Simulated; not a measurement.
# CuB: the cost of one run

Method: DFT PBE+D3(BJ), scalar-relativistic, plane waves, PAW.

## (1) The system as given

Symmetry: R3m, No. 160, trigonal system. The conventional cell has a = 3.635 Å, b = 3.635 Å, c = 10.710 Å, α = 90.00°, β = 90.00°, γ = 120.00°. Around Cu (site symmetry 3m) lie 3 B at 2.10 Å. B (site symmetry 3m) is surrounded by 3 Cu at 2.10 Å.

Coordinates:

```
CELL_PARAMETERS angstrom
1.81761 1.04940 3.57000
-1.81761 1.04940 3.57000
0.00000 -2.09879 3.57000
ATOMIC_POSITIONS crystal
Cu 0.00000 0.00000 0.00000
B 0.66667 0.66667 0.66667
```

The cell is invented: sheets of the CuSi type stacked, one a cell (R3m, No. 160). The dimensions are guesses.

## (2) A first look at the guess

Contents of input.yaml:

```yaml
crystal:
  lattice:
    - [1.81760587, 1.04939524, 3.57]
    - [-1.81760587, 1.04939524, 3.57]
    - [0.0, -2.09879048, 3.57]
  atoms:
    - { symbol: Cu, position: [0.0, 0.0, 0.0] }
    - { symbol: B, position: [0.66666667, 0.66666667, 0.66666667] }
basis:
  ecutwfc: 420
kpoints:
  mp_grid: { grid: [6, 6, 6] }
hamiltonian:
  xc: pbe
  dispersion: d3bj
scf:
  occupations: { method: gaussian, width: 0.1 }
  lower_state_search: "off"
output:
  forces: true
  stress: true
  eigenvalues: true
```

Started as:

```
$ dft run input.yaml --threads 1 --pin off --max-ram 2560MiB --backend cpu --events-out ev --progress --plain --runs-dir out
```

**Question.** How long does this run take on 1 thread of Intel Xeon at 2.50GHz (Skylake/Cascade Lake), shared host, and how much memory does it need?

About 3.8 s, with a peak of 0.34 GiB.
